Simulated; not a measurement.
# LaRh3C: the cost of one run

Computed with an electronic-structure code (DFT r²SCAN, scalar-relativistic, plane waves, PAW (the target; the first runs use scalar-relativistic PBE), unless a step's input says otherwise).

### Step 1. The starting structure

Symmetry: Pm-3m, No. 221, cubic system. Conventional cell: a = 4.267 Å, b = 4.267 Å, c = 4.267 Å, α = 90.00°, β = 90.00°, γ = 90.00°. Around La (site symmetry m-3m) lie 12 Rh at 3.02 Å. Rh (site symmetry 4/mmm) has 2 C at 2.13 Å as nearest neighbours. C (site symmetry m-3m) has 6 Rh at 2.13 Å as nearest neighbours.

Coordinates:

```cif
data_structure
_symmetry_space_group_name_H-M 'Pm-3m'
_symmetry_Int_Tables_number 221
_cell_length_a 4.2669
_cell_length_b 4.2669
_cell_length_c 4.2669
_cell_angle_alpha 90.000
_cell_angle_beta 90.000
_cell_angle_gamma 90.000
_cell_volume 77.69
loop_
_atom_site_label
_atom_site_type_symbol
_atom_site_symmetry_multiplicity
_atom_site_Wyckoff_symbol
_atom_site_fract_x
_atom_site_fract_y
_atom_site_fract_z
_atom_site_occupancy
La1 La 1 b 0.50000 0.50000 0.50000 1
Rh1 Rh 3 d 0.50000 0.00000 0.00000 1
C1 C 1 a 0.00000 0.00000 0.00000 1
```

### Step 2. At the starting volume (PBE, 6×6×6 mesh)

input.yaml reads:

```yaml
crystal:
  lattice:
    - [4.266945, 0.0, 0.0]
    - [0.0, 4.266945, 0.0]
    - [0.0, 0.0, 4.266945]
  atoms:
    - { symbol: La, position: [0.5, 0.5, 0.5] }
    - { symbol: Rh, position: [0.5, 0.0, 0.0] }
    - { symbol: Rh, position: [0.0, 0.5, 0.0] }
    - { symbol: Rh, position: [0.0, 0.0, 0.5] }
    - { symbol: C, position: [0.0, 0.0, 0.0] }
basis:
  ecutwfc: 420
  ecutrho_ratio: 4
kpoints:
  mp_grid: { grid: [6, 6, 6] }
hamiltonian:
  xc: pbe
scf:
  occupations: { method: gaussian, width: 0.05 }
output:
  forces: true
  stress: true
  eigenvalues: true
```

The run is started by

```bash
$ dft run input.yaml --threads 2 --pin off --max-ram 5120MiB --backend cpu --events-out ev --progress --plain --runs-dir out
```

What time and memory should one allow on 2 threads of Arm Neoverse N1, shared host?

About 3.7 s, with a peak of 0.38 GiB.
